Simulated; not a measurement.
# Hf3Te2: a trial structure relaxed, part 2 of 4

Aim: relax a trial structure of Hf3Te2 and see where it ends.

DFT PBE, scalar-relativistic, plane waves, PAW. Earlier steps stand in the parts before.

## Step 3: Coarse relaxation

Input file input.yaml:

```yaml
crystal:
  lattice:
    - [4.89750303, 0.0, 0.0]
    - [0.0, 4.89750303, 0.0]
    - [0.0, 0.0, 5.88050385]
  atoms:
    - { symbol: Hf, position: [0.5, 0.5, 0.0] }
    - { symbol: Hf, position: [0.0, 0.5, 0.0] }
    - { symbol: Hf, position: [0.5, 0.0, 0.0] }
    - { symbol: Te, position: [0.0, 0.0, 0.24342664] }
    - { symbol: Te, position: [0.0, 0.0, 0.75657336] }
basis:
  ecutwfc: 420
kpoints:
  mp_grid: { grid: [4, 4, 4] }
hamiltonian:
  xc: pbe
scf:
  occupations: { method: gaussian, width: 0.1 }
  lower_state_search: "off"
output:
  forces: true
  stress: true
  eigenvalues: true
relax:
  adjacent_minimum: "off"
  f_tol: 0.04
  max_steps: 70
  cell: { stress_tol: 0.4 }
```

On the command line:

```sh
> dft run input.yaml --threads 1 --pin off --max-ram 2560MiB --backend cpu --events-out ev --progress --plain --runs-dir out
```

The log of the run:

```text
Warning: RAYON_NUM_THREADS=1 ignored (pool sized by the plan → 1); use --threads N
Engine: dft, x86_64-unknown-linux-gnu
Pseudopotentials: kind: paw
Pseudopotential: Hf, paw, valence charge 26, recommended cutoff 420 eV (normal), Hf.paw
Pseudopotential: Te, paw, valence charge 16, recommended cutoff 420 eV (normal), Te.paw
Functional definition: PBE
  parameter kappa = 0.804
  parameter beta = 0.06672455060314922
  exchange = pbe_x(kappa = kappa, mu = beta*pi^2/3)
  correlation = pbe_c(beta = beta)
Crystal: 5 atoms, lattice volume = 141.047 Å³
Basis set: ecut = 420 eV, 2743 PW (Γ), exchange–correlation on 72×72×80 points (8 copies of the dense FFT grid, shifted against one another)
Bands: 66, of which v1, the nominal top of the filled ones, is band 55 counted from 1 (54 counted from 0)
Symmetry: 16 space group operations
Space group: P4/mmm (ITA 123), of the structure as read, at distance tolerance 5.2e-5 Å
k-points: 18 of 64
Non-local potential: Hf, projectors of the file, l = 0: 3, l = 1: 2, l = 2: 2, l = 3: 3
Non-local potential: Te, projectors of the file, l = 0: 2, l = 1: 2, l = 2: 2, l = 3: 2
PAW form: soft (Blöchl's): semilocal exchange-correlation on the pseudo side does not see the compensation charge
PAW one-centre angular grid: Hf, 590 points (default); XC on 64 Gauss nodes
PAW one-centre angular grid: Te, 590 points (default); XC on 64 Gauss nodes
Initial density: superposition of atomic densities (neutral atoms: chi_scale 0, normalization atom), corrected by the library's trained network
Initial wavefunctions: pseudopotential atomic-orbital guess
Functional: x = pbe(κ = 0.804, μ = 0.2195149727645171), c = pbe(β = 0.06672455060314922)
SCF iter   1: F=—  HF=-61118.340674 eV  |F-HF|=—  |Δ(HF+E_count)|=         —  Δρ=9.77e-3  dr2=3.23e-1  ethr=1.77e-3  ⟨swp⟩=6.1  Hψ=4025  notcnv=0  defer=2
preconditioner: auto → LDOS  [metal: Δε(μ)=0.031 eV  Ē_g=16.273 eV  σ=0.100 eV  W_gap=0.17  n_scr=40 (ndim 8)  ℏωp=28.7 eV  f_vac=0.216  D(μ)=4.94/eV (n_scr^D=36)  β→1.0]
SCF iter   2: F=—  HF=-61118.282547 eV  |F-HF|=—  |Δ(HF+E_count)|=   5.81e-2  Δρ=4.44e-3  dr2=3.33e-2  ethr=2.94e-4  ⟨swp⟩=2.1  Hψ=2426  notcnv=0  defer=53
SCF iter   3: F=—  HF=-61118.280294 eV  |F-HF|=—  |Δ(HF+E_count)|=   2.25e-3  Δρ=2.18e-3  dr2=1.17e-2  ethr=3.03e-5  ⟨swp⟩=2.0  Hψ=2203  notcnv=0  defer=53
SCF iter   4: F=—  HF=-61118.277550 eV  |F-HF|=—  |Δ(HF+E_count)|=   2.74e-3  Δρ=7.83e-4  dr2=2.26e-3  ethr=1.06e-5  ⟨swp⟩=2.1  Hψ=2054  notcnv=0  defer=53
SCF iter   5: F=—  HF=-61118.277094 eV  |F-HF|=—  |Δ(HF+E_count)|=   4.56e-4  Δρ=2.81e-4  dr2=2.25e-4  ethr=2.06e-6  ⟨swp⟩=2.0  Hψ=1704  notcnv=0  defer=53
SCF iter   6: F=—  HF=-61118.277022 eV  |F-HF|=—  |Δ(HF+E_count)|=   7.21e-5  Δρ=1.10e-4  dr2=2.44e-5  ethr=2.04e-7  ⟨swp⟩=2.0  Hψ=1965  notcnv=0  defer=53
SCF iter   7: F=—  HF=-61118.277067 eV  |F-HF|=—  |Δ(HF+E_count)|=   4.48e-5  Δρ=2.99e-5  dr2=1.33e-6  ethr=2.22e-8  ⟨swp⟩=2.9  Hψ=2122  notcnv=0  defer=53
SCF iter   8: F=—  HF=-61118.277068 eV  |F-HF|=—  |Δ(HF+E_count)|=   7.60e-7  Δρ=8.70e-6  dr2=1.73e-7  ethr=1.21e-9  ⟨swp⟩=2.1  Hψ=1455  notcnv=0  defer=53
SCF iter   9: F=-61118.277068 eV  HF=-61118.277068 eV  |F-HF|=3.39e-8  |Δ(HF+E_count)|=   1.29e-8  Δρ=4.02e-6  dr2=1.80e-8  ethr=9.09e-11  ⟨swp⟩=11.7  Hψ=5852  notcnv=0
SCF 1 converged in 9 iterations: F = -61118.277068 eV  dr2 = 1.80e-8
relax step   1: F+E_penalty+E_count = -61118.27706755 eV  Δ(F+E_penalty+E_count) = +0.000e0 eV  max|allowed force component| = 3.603e0 eV/Å  Δτ_max = 0.0000 Å  P = +19.464 GPa  Ω = 141.047 Å³  (9 SCF iters, dr2 threshold 1.00e-7 eV, accepted)
Crystal: 5 atoms, lattice volume = 157.471 Å³
Basis set: ecut = 420 eV, 3093 PW (Γ), exchange–correlation on 72×72×80 points (8 copies of the dense FFT grid, shifted against one another)
Initial density: handed on by an earlier stage of this run
Initial wavefunctions: those handed on with the density
iter 1 solved again at ethr=1.59e-3 eV; its pass at ethr=3.10e-3 eV (dr2=1.75e0 eV) is discarded
SCF iter   1: F=—  HF=-61120.173359 eV  |F-HF|=—  |Δ(HF+E_count)|=         —  Δρ=1.84e-2  dr2=1.78e0  ethr=1.59e-3  ⟨swp⟩=1.2  Hψ=6110  notcnv=0
preconditioner: auto → LDOS  [metal: Δε(μ)=0.034 eV  Ē_g=11.255 eV  σ=0.100 eV  W_gap=0.19  n_scr=40 (ndim 8)  ℏωp=24.0 eV  f_vac=0.222  D(μ)=5.04/eV (n_scr^D=28)  β→1.0]
SCF iter   2: F=—  HF=-61119.813029 eV  |F-HF|=—  |Δ(HF+E_count)|=   3.60e-1  Δρ=1.05e-2  dr2=2.24e-1  ethr=1.59e-3  ⟨swp⟩=3.5  Hψ=2650  notcnv=0  defer=4
SCF iter   3: F=—  HF=-61119.771268 eV  |F-HF|=—  |Δ(HF+E_count)|=   4.18e-2  Δρ=5.00e-3  dr2=6.02e-2  ethr=2.04e-4  ⟨swp⟩=2.7  Hψ=2462  notcnv=0  defer=50
SCF iter   4: F=—  HF=-61119.753354 eV  |F-HF|=—  |Δ(HF+E_count)|=   1.79e-2  Δρ=1.17e-3  dr2=4.54e-3  ethr=5.47e-5  ⟨swp⟩=2.0  Hψ=2088  notcnv=0  defer=50
SCF iter   5: F=—  HF=-61119.752551 eV  |F-HF|=—  |Δ(HF+E_count)|=   8.03e-4  Δρ=3.13e-4  dr2=2.26e-4  ethr=4.13e-6  ⟨swp⟩=2.0  Hψ=2070  notcnv=0  defer=50
SCF iter   6: F=—  HF=-61119.752493 eV  |F-HF|=—  |Δ(HF+E_count)|=   5.79e-5  Δρ=1.08e-4  dr2=2.02e-5  ethr=2.06e-7  ⟨swp⟩=2.0  Hψ=2138  notcnv=0  defer=49
SCF iter   7: F=—  HF=-61119.752482 eV  |F-HF|=—  |Δ(HF+E_count)|=   1.09e-5  Δρ=2.89e-5  dr2=8.38e-7  ethr=1.84e-8  ⟨swp⟩=2.0  Hψ=2133  notcnv=0  defer=50
SCF iter   8: F=-61119.752483 eV  HF=-61119.752483 eV  |F-HF|=8.38e-8  |Δ(HF+E_count)|=   1.22e-6  Δρ=7.56e-6  dr2=1.40e-7  ethr=4.55e-10  ⟨swp⟩=11.0  Hψ=6153  notcnv=0
the search or the solves at the SCF's close seem to have found levels that the self-consistency loop had missed (the run counts 1). By its estimate they hold under 1e-12 electrons; where the run keeps them, the occupations were computed again with them
SCF 2 converged in 8 iterations: F = -61119.752483 eV  dr2 = 1.40e-7
relax step   2: F+E_penalty+E_count = -61119.75248326 eV  Δ(F+E_penalty+E_count) = -1.475e0 eV  max|allowed force component| = 1.984e0 eV/Å  Δτ_max = 0.1951 Å  P = +6.204 GPa  Ω = 157.471 Å³  energy of the carried Pulay correction = -4.325e-3 eV  (8 SCF iters, dr2 threshold 5.00e-7 eV, accepted)
Crystal: 5 atoms, lattice volume = 170.009 Å³
Basis set: ecut = 420 eV, 3349 PW (Γ), exchange–correlation on 72×72×80 points (8 copies of the dense FFT grid, shifted against one another)
iter 1 solved again at ethr=1.60e-3 eV; its pass at ethr=3.10e-3 eV (dr2=1.75e0 eV) is discarded
SCF iter   1: F=—  HF=-61120.674978 eV  |F-HF|=—  |Δ(HF+E_count)|=         —  Δρ=1.39e-2  dr2=1.77e0  ethr=1.60e-3  ⟨swp⟩=1.2  Hψ=5300  notcnv=0
preconditioner: auto → LDOS  [metal: Δε(μ)=0.011 eV  Ē_g=11.168 eV  σ=0.100 eV  W_gap=0.06  n_scr=40 (ndim 8)  ℏωp=23.1 eV  f_vac=0.244  D(μ)=4.60/eV (n_scr^D=28)  β→1.0]
SCF iter   2: F=—  HF=-61120.493171 eV  |F-HF|=—  |Δ(HF+E_count)|=   1.82e-1  Δρ=1.30e-2  dr2=6.93e-1  ethr=1.60e-3  ⟨swp⟩=3.7  Hψ=2824  notcnv=0  defer=7
SCF iter   3: F=—  HF=-61120.308390 eV  |F-HF|=—  |Δ(HF+E_count)|=   1.85e-1  Δρ=2.85e-3  dr2=2.18e-2  ethr=6.30e-4  ⟨swp⟩=2.8  Hψ=2469  notcnv=0  defer=50
SCF iter   4: F=—  HF=-61120.305752 eV  |F-HF|=—  |Δ(HF+E_count)|=   2.64e-3  Δρ=9.65e-4  dr2=3.40e-3  ethr=1.98e-5  ⟨swp⟩=2.0  Hψ=2085  notcnv=0  defer=51
SCF iter   5: F=—  HF=-61120.305677 eV  |F-HF|=—  |Δ(HF+E_count)|=   7.48e-5  Δρ=2.20e-4  dr2=1.25e-4  ethr=3.09e-6  ⟨swp⟩=2.0  Hψ=1445  notcnv=0  defer=51
SCF iter   6: F=—  HF=-61120.305728 eV  |F-HF|=—  |Δ(HF+E_count)|=   5.12e-5  Δρ=1.18e-4  dr2=2.47e-5  ethr=1.14e-7  ⟨swp⟩=2.0  Hψ=2166  notcnv=0  defer=54
SCF iter   7: F=—  HF=-61120.305703 eV  |F-HF|=—  |Δ(HF+E_count)|=   2.56e-5  Δρ=3.65e-5  dr2=2.34e-6  ethr=2.25e-8  ⟨swp⟩=3.0  Hψ=2311  notcnv=0  defer=54
SCF iter   8: F=-61120.305704 eV  HF=-61120.305704 eV  |F-HF|=1.59e-7  |Δ(HF+E_count)|=   9.86e-7  Δρ=1.23e-5  dr2=2.76e-7  ethr=4.55e-10  ⟨swp⟩=11.4  Hψ=5936  notcnv=0
SCF 3 converged in 8 iterations: F = -61120.305704 eV  dr2 = 2.76e-7
relax step   3: F+E_penalty+E_count = -61120.30570377 eV  Δ(F+E_penalty+E_count) = -5.532e-1 eV  max|allowed force component| = 2.515e-1 eV/Å  Δτ_max = 0.0826 Å  P = +2.512 GPa  Ω = 170.009 Å³  energy of the carried Pulay correction = -7.321e-3 eV  (8 SCF iters, dr2 threshold 5.00e-7 eV, accepted)
[... from here on, the SCF cycles and remarks between the steps are left out ...]
relax step   4: F+E_penalty+E_count = -61120.47010570 eV  Δ(F+E_penalty+E_count) = -1.644e-1 eV  max|allowed force component| = 1.580e-1 eV/Å  Δτ_max = 0.0163 Å  P = +0.543 GPa  Ω = 179.727 Å³  energy of the carried Pulay correction = -9.484e-3 eV  (8 SCF iters, dr2 threshold 5.00e-7 eV, accepted)
relax step   5: F+E_penalty+E_count = -61120.50276496 eV  Δ(F+E_penalty+E_count) = -3.266e-2 eV  max|allowed force component| = 1.515e-1 eV/Å  Δτ_max = 0.0107 Å  P = -0.074 GPa  Ω = 184.175 Å³  energy of the carried Pulay correction = -1.043e-2 eV  (8 SCF iters, dr2 threshold 5.00e-7 eV, accepted)
relax step   6: F+E_penalty+E_count = -61120.53522098 eV  Δ(F+E_penalty+E_count) = -3.246e-2 eV  max|allowed force component| = 1.351e-1 eV/Å  Δτ_max = 0.0464 Å  P = -0.262 GPa  Ω = 189.367 Å³  energy of the carried Pulay correction = -1.151e-2 eV  (8 SCF iters, dr2 threshold 5.00e-7 eV, accepted)
relax step   7: F+E_penalty+E_count = -61120.53946259 eV  Δ(F+E_penalty+E_count) = -4.242e-3 eV  max|allowed force component| = 3.445e-2 eV/Å  Δτ_max = 0.0246 Å  P = +0.216 GPa  Ω = 186.426 Å³  energy of the carried Pulay correction = -1.090e-2 eV  (7 SCF iters, dr2 threshold 5.00e-7 eV, accepted)
relax step   8: F+E_penalty+E_count = -61120.59941839 eV  Δ(F+E_penalty+E_count) = -5.996e-2 eV  max|allowed force component| = 3.582e-2 eV/Å  Δτ_max = 0.0000 Å  P = +0.782 GPa  Ω = 186.426 Å³  stress off target by 1.32e0 GPa  SCF on the basis re-selected at this cell (its energy is not comparable with the rows above)  (8 SCF iters)
relax step   9: F+E_penalty+E_count = -61120.65451921 eV  Δ(F+E_penalty+E_count) = -5.510e-2 eV  max|allowed force component| = 9.572e-2 eV/Å  Δτ_max = 0.0264 Å  P = +0.241 GPa  Ω = 193.905 Å³  energy of the carried Pulay correction = -1.079e-3 eV  (8 SCF iters, dr2 threshold 5.00e-7 eV, accepted)
relax step  10: F+E_penalty+E_count = -61120.69639513 eV  Δ(F+E_penalty+E_count) = -4.188e-2 eV  max|allowed force component| = 8.086e-2 eV/Å  Δτ_max = 0.0388 Å  P = +0.324 GPa  Ω = 199.907 Å³  energy of the carried Pulay correction = -1.919e-3 eV  (8 SCF iters, dr2 threshold 5.00e-7 eV, accepted)
relax step  11: F+E_penalty+E_count = -61120.71826403 eV  Δ(F+E_penalty+E_count) = -2.187e-2 eV  max|allowed force component| = 1.475e-3 eV/Å  Δτ_max = 0.0536 Å  P = +0.125 GPa  Ω = 207.959 Å³  energy of the carried Pulay correction = -3.207e-3 eV  (8 SCF iters, dr2 threshold 5.00e-7 eV, accepted)
relax step  12: F+E_penalty+E_count = -61120.72012521 eV  Δ(F+E_penalty+E_count) = -1.861e-3 eV  max|allowed force component| = 2.042e-2 eV/Å  Δτ_max = 0.0233 Å  P = -0.000 GPa  Ω = 212.082 Å³  energy of the carried Pulay correction = -3.885e-3 eV  (10 SCF iters, accepted)
Basis set: ecut = 420 eV, 4123 PW (Γ), exchange–correlation on 72×72×108 points (8 copies of the dense FFT grid, shifted against one another)
iter 1 solved again at ethr=1.35e-7 eV; its pass at ethr=3.10e-3 eV (dr2=1.48e-4 eV) is discarded
SCF iter   1: F=—  HF=-61120.726120 eV  |F-HF|=—  |Δ(HF+E_count)|=         —  Δρ=2.92e-4  dr2=1.92e-5  ethr=1.35e-7  ⟨swp⟩=4.0  Hψ=7535  notcnv=0
preconditioner: auto → LDOS  [metal: Δε(μ)=0.020 eV  Ē_g=11.214 eV  σ=0.100 eV  W_gap=0.11  n_scr=46 (ndim 8)  ℏωp=20.7 eV  f_vac=0.341  D(μ)=4.04/eV (n_scr^D=20)  β→1.0]
SCF iter   2: F=—  HF=-61120.730017 eV  |F-HF|=—  |Δ(HF+E_count)|=   3.90e-3  Δρ=1.26e-4  dr2=3.43e-5  ethr=1.75e-8  ⟨swp⟩=3.9  Hψ=2885  notcnv=0
SCF iter   3: F=—  HF=-61120.729959 eV  |F-HF|=—  |Δ(HF+E_count)|=   5.78e-5  Δρ=4.56e-5  dr2=5.77e-6  ethr=1.75e-8  ⟨swp⟩=2.8  Hψ=2378  notcnv=0
SCF iter   4: F=—  HF=-61120.730064 eV  |F-HF|=—  |Δ(HF+E_count)|=   1.05e-4  Δρ=7.60e-6  dr2=3.26e-7  ethr=5.24e-9  ⟨swp⟩=2.0  Hψ=2178  notcnv=0
SCF iter   5: F=—  HF=-61120.730065 eV  |F-HF|=—  |Δ(HF+E_count)|=   1.22e-6  Δρ=3.29e-6  dr2=2.65e-8  ethr=2.96e-10  ⟨swp⟩=2.2  Hψ=1818  notcnv=0
SCF iter   6: F=—  HF=-61120.730065 eV  |F-HF|=—  |Δ(HF+E_count)|=   1.07e-8  Δρ=1.47e-6  dr2=4.62e-9  ethr=2.40e-11  ⟨swp⟩=2.4  Hψ=2200  notcnv=0
SCF iter   7: F=-61120.730065 eV  HF=-61120.730065 eV  |F-HF|=3.49e-10  |Δ(HF+E_count)|=   3.46e-9  Δρ=3.30e-7  dr2=3.54e-10  ethr=2.91e-12  ⟨swp⟩=6.8  Hψ=5233  notcnv=0
SCF 13 converged in 7 iterations: F = -61120.730065 eV  dr2 = 3.54e-10
relax step  13: F+E_penalty+E_count = -61120.73006504 eV  Δ(F+E_penalty+E_count) = -9.940e-3 eV  max|allowed force component| = 2.117e-2 eV/Å  Δτ_max = 0.0000 Å  P = +0.073 GPa  Ω = 212.082 Å³  stress off target by 1.21e-1 GPa  SCF on the basis re-selected at this cell (its energy is not comparable with the rows above)  (7 SCF iters)
basis re-selected at this cell: Δ(F+E_penalty+E_count) = -9.940e-3 eV, ΔP = +0.073 GPa vs the last step (what re-selecting the basis moved, of the pressure what is left beyond the Pulay correction that the steps carried, after the strain that the cell walked since its last selection, with what the two solves' SCF thresholds leave and, on support functions, any second-order correction that the steps lacked; it is no measure of the basis error at this ecutwfc). The dense FFT grid was sized anew with the basis: this SCF ran on 36×36×54 points, the steps before it on 36×36×48, so part of this shift can come from that change (see relax.cell in the input reference). This SCF's stress stands 1.21e-1 GPa from its target on what of the cell is left free (relax.cell.stress_tol is 4.00e-1 GPa) and its largest allowed force component is 2.12e-2 eV/Å (relax.f_tol is 4.00e-2 eV/Å): within both
SCF converged after 7 iterations
Free energy (F): -61120.730065 eV
Harris-Foulkes:  -61120.730065 eV  (|F-HF|=3.49e-10)
Internal energy: -61120.709883 eV  (E = F + TS)
E sigma→0 (E₀):  -61120.719974 eV
Entropy (-TS):   -0.020182 eV (-4.036 meV/atom)
Fermi energy:    7.478574 eV
--- Per-component energies (eV) ---
  E_band       = -1425.581441
  E_kinetic    = 1643.705261
  E_local      = -36124.408176  (includes V_loc(G=0)·N_el)
  E_nonlocal   = -4352.963964
  E_hartree    = 17455.774452
  E_xc         = -1148.328066
  E_vxc        = -1006.268650  (∫ρ·V_xc dr)
  E_paw        = -30109.740523  (= ΣΔE_a)
  E_vpaw       = 3502.802144  (= ΣTr[D̂ρ^β])
  E_aug_tail   = -0.000378  (compensation charges beyond the density's cutoff)
  E_ewald      = -8484.748491
  E_smearing   = -0.020182  (= −TS)
  E_closure    = -0.000000  (closes the sum)
  Σ components = -61120.730065   (vs F -61120.730065, Δ=0.00e0)
--- Forces (eV/Å), atoms counted from 1 ---
  atom   1  Hf     0.00000000     0.00000000     0.00000000
  atom   2  Hf     0.00000000     0.00000000     0.00000000
  atom   3  Hf    -0.00000000    -0.00000000     0.00000000
  atom   4  Te     0.00000000     0.00000000    -0.02116630
  atom   5  Te     0.00000000     0.00000000     0.02116630
  max |Σ_I F_I| component: 3.47e-18 eV/Å
--- Stress (GPa, compression-positive) ---
        0.049274       0.000000       0.000000
        0.000000       0.049274       0.000000
        0.000000       0.000000       0.121092
  P = ⅓ Tr σ = 0.0732 GPa (0.732 kbar)
--- Band table (eV; the first three rows and the last of 18) ---
  k-point 0: bands = ["-54.8195", "-54.7768", "-53.9835", "-29.1408", "-29.1404", "-29.1297", "-29.1296", "-29.0957", "-29.0957", "-29.0932", "-29.0932", "-29.0801", "-29.0738", "-24.3660", "-24.3660", "-23.6296", "-23.5367", "-23.4773", "-23.4773", "-22.8507", "-21.8064", "-21.8064", "-4.8404", "-4.8232", "-4.8232", "-4.8214", "-4.7677", "-4.7677", "-4.7592", "-4.7508", "-4.7508", "-4.7466", "-4.7450", "-4.7450", "-4.7297", "-4.7297", "-4.0601", "-4.0382", "-4.0382", "-3.9981", "-3.9973", "-3.9486", "-3.9486", "-3.8287", "-2.9070", "2.8040", "4.3428", "4.4771", "4.4771", "4.5811", "5.2161", "5.2161", "5.3862", "7.1166", "7.1166", "7.2474", "7.2560", "8.1818", "9.4493", "10.0562", "11.1458", "11.2125", "11.2534", "11.2534", "11.5148", "11.8625"]
  k-point 1: bands = ["-54.8195", "-54.7768", "-53.9835", "-29.1408", "-29.1404", "-29.1297", "-29.1296", "-29.0956", "-29.0956", "-29.0933", "-29.0933", "-29.0799", "-29.0741", "-24.3660", "-24.3660", "-23.6296", "-23.5367", "-23.4773", "-23.4773", "-22.8507", "-21.8064", "-21.8064", "-4.8405", "-4.8232", "-4.8232", "-4.8214", "-4.7677", "-4.7677", "-4.7592", "-4.7508", "-4.7508", "-4.7467", "-4.7450", "-4.7450", "-4.7297", "-4.7297", "-4.0601", "-4.0382", "-4.0382", "-3.9981", "-3.9973", "-3.9486", "-3.9486", "-3.8035", "-2.9495", "2.9071", "4.4281", "4.4591", "4.4591", "4.5811", "5.2477", "5.2477", "5.3865", "6.7152", "7.1048", "7.1048", "7.3074", "8.1974", "9.2588", "10.4346", "11.1051", "11.1051", "11.1458", "11.5148", "11.5517", "11.7615"]
  k-point 2: bands = ["-54.8195", "-54.7768", "-53.9835", "-29.1408", "-29.1404", "-29.1297", "-29.1296", "-29.0956", "-29.0956", "-29.0933", "-29.0933", "-29.0796", "-29.0744", "-24.3660", "-24.3660", "-23.6296", "-23.5367", "-23.4773", "-23.4773", "-22.8507", "-21.8064", "-21.8064", "-4.8406", "-4.8232", "-4.8232", "-4.8214", "-4.7677", "-4.7677", "-4.7592", "-4.7508", "-4.7508", "-4.7467", "-4.7450", "-4.7450", "-4.7297", "-4.7297", "-4.0601", "-4.0382", "-4.0382", "-3.9981", "-3.9973", "-3.9486", "-3.9486", "-3.7760", "-2.9941", "3.0123", "4.4423", "4.4423", "4.5604", "4.5812", "5.2784", "5.2784", "5.3867", "6.2347", "7.0926", "7.0926", "7.3329", "8.2134", "9.1336", "10.5914", "10.9969", "10.9969", "11.1458", "11.5148", "11.6331", "12.0476"]
  k-point 17: bands = ["-54.7806", "-54.7806", "-54.0241", "-29.1408", "-29.1402", "-29.1298", "-29.1297", "-29.0947", "-29.0947", "-29.0936", "-29.0936", "-29.0796", "-29.0743", "-23.5627", "-23.5489", "-23.5489", "-23.4971", "-23.4319", "-23.4201", "-22.9274", "-22.8681", "-22.8681", "-4.8274", "-4.8256", "-4.8256", "-4.8197", "-4.7728", "-4.7620", "-4.7589", "-4.7526", "-4.7526", "-4.7443", "-4.7439", "-4.7406", "-4.7406", "-4.7245", "-4.0727", "-4.0572", "-4.0572", "-4.0168", "-4.0033", "-3.9868", "-3.9868", "-3.3227", "-3.0635", "3.3103", "3.3103", "4.8210", "4.9670", "4.9670", "5.7285", "6.4576", "6.8212", "7.7013", "7.7013", "8.7349", "8.9866", "8.9866", "9.2975", "9.2975", "9.4680", "9.4961", "9.6372", "9.8841", "10.8207", "11.0603"]
--- Relaxed structure (11 steps of the walk, 11 accepted, 2 SCFs on fresh bases) ---
  F+E_penalty+E_count = -61120.73006504 eV   max|allowed force component| = 2.117e-2 eV/Å   (the final SCF, on the basis selected at the relaxed cell)
  cell:  # Å, volume = 212.0818 Å³
    - [5.133053793279351, -1.132506129443721e-33, 0.0]
    - [-1.132506129443721e-33, 5.133053793279351, 0.0]
    - [0.0, 0.0, 8.049184053140726]
  atoms:
    - { symbol: Hf, position: [0.5, 0.5, 0.0] }
    - { symbol: Hf, position: [1.9554914274016418e-33, 0.5, 0.0] }
    - { symbol: Hf, position: [0.5, -1.6971271696781841e-34, 0.0] }
    - { symbol: Te, position: [-4.423955551113592e-34, 1.2552999798349414e-34, 0.23008335181035652] }
    - { symbol: Te, position: [-1.0632962074699467e-33, 1.2552999798349414e-34, 0.7699166481896436] }
```

It took 1.7 min on 1 thread of Intel Xeon 6975P-C (Granite Rapids), shared host; peak memory 0.62 GiB.

Step by step:

| step | E - E(step 1) (eV/cell) | largest force component (eV/Å) | pressure (GPa) | volume (Å³) |
| --- | --- | --- | --- | --- |
| 1 | 0.0000 | 3.6033 | 19.46 | 141.05 |
| 2 | -1.4754 | 1.9835 | 6.20 | 157.47 |
| 3 | -2.0286 | 0.2515 | 2.51 | 170.01 |
| 4 | -2.1930 | 0.1580 | 0.54 | 179.73 |
| 5 | -2.2257 | 0.1515 | -0.07 | 184.18 |
| 6 | -2.2582 | 0.1351 | -0.26 | 189.37 |
| 7 | -2.2624 | 0.0345 | 0.22 | 186.43 |
| 8 | -2.3223 | 0.0358 | 0.78 | 186.43 |
| 9 | -2.3775 | 0.0957 | 0.24 | 193.90 |
| 10 | -2.4193 | 0.0809 | 0.32 | 199.91 |
| 11 | -2.4412 | 0.0015 | 0.12 | 207.96 |
| 12 | -2.4431 | 0.0204 | 0.00 | 212.08 |
| 13 | -2.4530 | 0.0212 | 0.07 | 212.08 |

Step 1 is the start. Steps 8, 13 each repeat the geometry before them on a plane-wave basis chosen anew, so the energy can jump there without any move.

|  | before | after | change |
| --- | --- | --- | --- |
| a (Å) | 4.898 | 5.133 | +4.8 % |
| b (Å) | 4.898 | 5.133 | +4.8 % |
| c (Å) | 5.881 | 8.049 | +36.9 % |
| volume (Å³/atom) | 28.21 | 42.42 | +50.4 % |
| shortest distance (Å) | 2.449 | 2.567 | +4.8 % |
| space group (0.01 Å) | P4/mmm | P4/mmm | same |

The end holds layers, chains or molecules that no bond joins, and this functional has no dispersion term, so the space between them comes out too large.

The run keeps the 16 symmetry operations of the start, so it could not have lowered the symmetry.

[end of part 2 of 4]
